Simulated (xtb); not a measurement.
# CH8OP2Si (SMILES CO[SiH](P)P) at GFN2-xTB

What is the vertical ionisation energy of CH8OP2Si at GFN2-xTB? 

The calculation is run with xtb 6.7.1.

20 further runs of the same task are left out: 20 set aside as unsound or not needed.

## (1) Starting point

CH8OP2Si: 13 atoms, total charge 0, spin state singlet. As SMILES, `CO[SiH](P)P`. Geometry: relaxed at GFN2-xTB. This is one conformer, not always the lowest.

Bond lengths: C1–O2 1.396 Å, O2–Si3 1.622 Å, Si3–P4 2.260 Å, Si3–P5 2.237 Å, C1–H6 1.090 Å, C1–H7 1.092 Å, C1–H8 1.095 Å, Si3–H9 1.478 Å, P4–H10 1.381 Å, P4–H11 1.384 Å, P5–H12 1.383 Å, P5–H13 1.381 Å. Some angles: C1–O2–Si3 125.9°, O2–Si3–P4 107.8°, O2–Si3–P5 100.6°, P4–Si3–P5 112.4°, O2–C1–H6 108.2°, O2–C1–H7 110.3°, O2–C1–H8 110.5°, O2–Si3–H9 109.4°, P4–Si3–H9 110.5°, P5–Si3–H9 115.5°.

## (2) Energy and gradient at GFN2-xTB

Contents of struc.tmol:

```
$coord
     -2.351083860692     -3.107975865388      1.431486436665  c
     -0.463814380028     -1.335318274183      1.937044866786  o
      0.325127379742      1.013157764457      0.133830404146  si
      0.511133122189     -0.431651241387     -3.880628185964  p
      4.146399268131      1.934172483077      1.689660819812  p
     -1.976918088016     -4.786543992848      2.564226070288  h
     -4.203809147798     -2.343770620590      1.925366359336  h
     -2.350838196296     -3.616293295651     -0.573966515833  h
     -1.585291245949      3.038226074128      0.356137785447  h
      1.974215779658      1.527597907364     -4.791551767079  h
     -1.707462039906      0.714637728550     -4.656549732735  h
      4.456862373146      4.047056365760      0.182831002558  h
      3.225422344034      3.346704966712      3.682112456572  h
$end
```

Launch:

```console
$ xtb struc.tmol --grad > out.txt
```

The log of the run:

```text
* xtb version 6.7.1
   ID    Z sym.   atoms
    1    6 c      1
    2    8 o      2
    3   14 si     3
    4   15 p      4, 5
    5    1 h      6-13

           -------------------------------------------------
          |                Calculation Setup                |
           -------------------------------------------------

          program call               : xtb struc.tmol --grad
          coordinate file            : struc.tmol
          omp threads                :                     1

           -------------------------------------------------
          |                 G F N 2 - x T B                 |
           -------------------------------------------------

      * Hamiltonian:
        H0-scaling (s, p, d)           1.850000    2.230000    2.230000
        zeta-weighting                 0.500000
      * Dispersion:
        s8                             2.700000
        a1                             0.520000
        a2                             5.000000
        s9                             5.000000
      * Repulsion:
        kExp                           1.500000    1.000000
        rExp                           1.000000
      * Coulomb:
        alpha                          2.000000
        third order                    shell-resolved
        anisotropic                    true
        a3                             3.000000
        a5                             4.000000
        cn-shift                       1.200000
        cn-exp                         4.000000
        max-rad                        5.000000

          ...................................................
          :                      SETUP                      :
          :.................................................:
          :  # basis functions                  46          :
          :  # atomic orbitals                  43          :
          :  # shells                           21          :
          :  # electrons                        32          :
          :  max. iterations                   250          :
          :  Hamiltonian                  GFN2-xTB          :
          :  restarted?                      false          :
          :  GBSA solvation                  false          :
          :  PC potential                    false          :
          :  electronic temp.          300.0000000     K    :
          :  accuracy                    1.0000000          :
          :  -> integral cutoff          0.2500000E+02      :
          :  -> integral neglect         0.1000000E-07      :
          :  -> SCF convergence          0.1000000E-05 Eh   :
          :  -> wf. convergence          0.1000000E-03 e    :
          :  Broyden damping             0.4000000          :
          :  net charge                          0          :
          :  unpaired electrons                  0          :
          ...................................................

 iter      E             dE          RMSdq      gap      omega  full diag
   1    -17.0809392 -0.170809E+02  0.727E+00    4.29       0.0  T
   2    -17.1911519 -0.110213E+00  0.413E+00    4.08       1.0  T
   3    -17.2032154 -0.120635E-01  0.289E+00    4.24       1.0  T
   4    -17.2143182 -0.111028E-01  0.102E+00    4.19       1.0  T
   5    -17.2168025 -0.248436E-02  0.620E-01    4.24       1.0  T
   6    -17.2173038 -0.501239E-03  0.278E-01    4.23       1.0  T
   7    -17.2173838 -0.800335E-04  0.738E-02    4.23       1.0  T
   8    -17.2173847 -0.914688E-06  0.442E-02    4.23       1.0  T
   9    -17.2173860 -0.128040E-05  0.188E-02    4.23       1.5  T
  10    -17.2173867 -0.675972E-06  0.587E-03    4.23       4.7  T
  11    -17.2173867 -0.284568E-07  0.258E-03    4.23      10.8  T
  12    -17.2173867 -0.804432E-08  0.521E-04    4.23      53.2  T
  13    -17.2173867  0.282895E-09  0.361E-04    4.23      76.8  T

   *** convergence criteria satisfied after 13 iterations ***

         #    Occupation            Energy/Eh            Energy/eV
      -------------------------------------------------------------
         1        2.0000           -0.7870898             -21.4178
       ...           ...                  ...                  ...
        10        2.0000           -0.4655671             -12.6687
        11        2.0000           -0.4610274             -12.5452
        12        2.0000           -0.4518293             -12.2949
        13        2.0000           -0.4389695             -11.9450
        14        2.0000           -0.4360617             -11.8658
        15        2.0000           -0.3955055             -10.7623
        16        2.0000           -0.3803133             -10.3489 (HOMO)
        17                         -0.2249764              -6.1219 (LUMO)
        18                         -0.2106167              -5.7312
        19                         -0.2039579              -5.5500
        20                         -0.1868398              -5.0842
        21                         -0.1563021              -4.2532
       ...                                ...                  ...
        43                          1.2499550              34.0130
      -------------------------------------------------------------
                  HL-Gap            0.1553369 Eh            4.2269 eV
             Fermi-level           -0.3026448 Eh           -8.2354 eV

 SCC (total)                   0 d,  0 h,  0 min,  0.014 sec
 SCC setup                      ...        0 min,  0.000 sec (  0.642%)
 Dispersion                     ...        0 min,  0.000 sec (  0.383%)
 classical contributions        ...        0 min,  0.000 sec (  0.149%)
 integral evaluation            ...        0 min,  0.002 sec ( 14.572%)
 iterations                     ...        0 min,  0.008 sec ( 52.648%)
 molecular gradient             ...        0 min,  0.004 sec ( 30.751%)
 printout                       ...        0 min,  0.000 sec (  0.766%)

         :::::::::::::::::::::::::::::::::::::::::::::::::::::
         ::                     SUMMARY                     ::
         :::::::::::::::::::::::::::::::::::::::::::::::::::::
         :: total energy             -17.083045184130 Eh    ::
         :: gradient norm              0.000411300645 Eh/a0 ::
         :: HOMO-LUMO gap              4.226932473930 eV    ::
         ::.................................................::
         :: SCC energy               -17.217356431114 Eh    ::
         :: -> isotropic ES            0.034648908321 Eh    ::
         :: -> anisotropic ES          0.000035591277 Eh    ::
         :: -> anisotropic XC         -0.000351297442 Eh    ::
         :: -> dispersion             -0.009694169260 Eh    ::
         :: repulsion energy           0.134311246985 Eh    ::
         :: add. restraining           0.000000000000 Eh    ::
         :: total charge              -0.000000000000 e     ::
         :::::::::::::::::::::::::::::::::::::::::::::::::::::

           -------------------------------------------------
          |                Property Printout                |
           -------------------------------------------------

    * Orbital Energies and Occupations

         #    Occupation            Energy/Eh            Energy/eV
      -------------------------------------------------------------
         1        2.0000           -0.7870898             -21.4178
       ...           ...                  ...                  ...
         4        2.0000           -0.6402685             -17.4226
         5        2.0000           -0.6017923             -16.3756
         6        2.0000           -0.5494541             -14.9514
         7        2.0000           -0.5461350             -14.8611
         8        2.0000           -0.5282132             -14.3734
         9        2.0000           -0.4724870             -12.8570
        10        2.0000           -0.4655671             -12.6687
        11        2.0000           -0.4610274             -12.5452
        12        2.0000           -0.4518293             -12.2949
        13        2.0000           -0.4389695             -11.9450
        14        2.0000           -0.4360617             -11.8658
        15        2.0000           -0.3955055             -10.7623
        16        2.0000           -0.3803133             -10.3489 (HOMO)
        17                         -0.2249764              -6.1219 (LUMO)
        18                         -0.2106167              -5.7312
        19                         -0.2039579              -5.5500
        20                         -0.1868398              -5.0842
        21                         -0.1563021              -4.2532
        22                         -0.1382186              -3.7611
        23                         -0.1051030              -2.8600
        24                         -0.0548268              -1.4919
        25                         -0.0495743              -1.3490
        26                         -0.0212032              -0.5770
        27                         -0.0186445              -0.5073
       ...                                ...                  ...
        43                          1.2499550              34.0130
      -------------------------------------------------------------
                  HL-Gap            0.1553369 Eh            4.2269 eV
             Fermi-level           -0.3026448 Eh           -8.2354 eV

     #   Z          covCN         q      C6AA      α(0)
     1   6 c        3.703     0.042    20.010     6.396
     2   8 o        1.622    -0.355    20.016     6.039
     3  14 si       3.618     0.522    97.325    18.934
     4  15 p        2.882    -0.249   171.906    23.560
     5  15 p        2.886    -0.201   169.593    23.401
     6   1 h        0.925     0.062     2.181     2.310
     7   1 h        0.924     0.039     2.463     2.454
     8   1 h        0.924     0.039     2.464     2.455
     9   1 h        0.914    -0.039     3.833     3.062
    10   1 h        0.977     0.052     2.288     2.364
    11   1 h        0.977     0.029     2.599     2.519
    12   1 h        0.977     0.018     2.762     2.597
    13   1 h        0.977     0.042     2.414     2.428

 Mol. C6AA /au·bohr⁶  :       3306.712830
 Mol. C8AA /au·bohr⁸  :     133263.284283
 Mol. α(0) /au        :         98.517933

Wiberg/Mayer (AO) data.
largest (>0.10) Wiberg bond orders for each atom

 ---------------------------------------------------------------------------
     #   Z sym  total        # sym  WBO       # sym  WBO       # sym  WBO
 ---------------------------------------------------------------------------
     1   6 c    3.942 --     2 o    0.995     7 h    0.983     6 h    0.979
                             8 h    0.976
     2   8 o    2.293 --     3 si   1.172     1 c    0.995
     3  14 si   3.908 --     2 o    1.172     4 p    0.922     5 p    0.922
                             9 h    0.843
     4  15 p    3.062 --    11 h    0.975    10 h    0.975     3 si   0.922
     5  15 p    3.051 --    12 h    0.984    13 h    0.979     3 si   0.922
     6   1 h    0.996 --     1 c    0.979
     7   1 h    0.998 --     1 c    0.983
     8   1 h    0.998 --     1 c    0.976
     9   1 h    0.998 --     3 si   0.843
    10   1 h    0.997 --     4 p    0.975
    11   1 h    0.999 --     4 p    0.975
    12   1 h    1.000 --     5 p    0.984
    13   1 h    0.998 --     5 p    0.979
 ---------------------------------------------------------------------------

Topologies differ in total number of bonds
Writing topology from bond orders to xtbtopo.mol

molecular dipole:
                 x           y           z       tot (Debye)
 q only:       -0.773       0.257       0.041
   full:       -1.001       0.516      -0.002       2.862
molecular quadrupole (traceless):
                xx          xy          yy          xz          yz          zz
 q only:       -0.973       1.622       4.082      -1.527      -1.663      -3.110
  q+dip:       -2.573       0.417       5.245      -2.319      -3.043      -2.672
   full:       -2.355       3.523       4.722      -2.190      -3.073      -2.367

           -------------------------------------------------
          | TOTAL ENERGY              -17.083045184130 Eh   |
          | GRADIENT NORM               0.000411300645 Eh/α |
          | HOMO-LUMO GAP               4.226932473930 eV   |
           -------------------------------------------------

------------------------------------------------------------------------
------------------------------------------------------------------------
 total:
 * wall-time:     0 d,  0 h,  0 min,  0.026 sec
 *  cpu-time:     0 d,  0 h,  0 min,  0.026 sec
 * ratio c/w:     1.000 speedup
 SCF:
 * wall-time:     0 d,  0 h,  0 min,  0.014 sec
 *  cpu-time:     0 d,  0 h,  0 min,  0.014 sec
 * ratio c/w:     1.000 speedup
```

Standard error:

```text
normal termination of xtb
```

Wall time 0.05 s (1 thread of Intel Xeon Platinum 8259CL at 2.50GHz (Skylake/Cascade Lake), shared host).

[end of part 1 of 2]
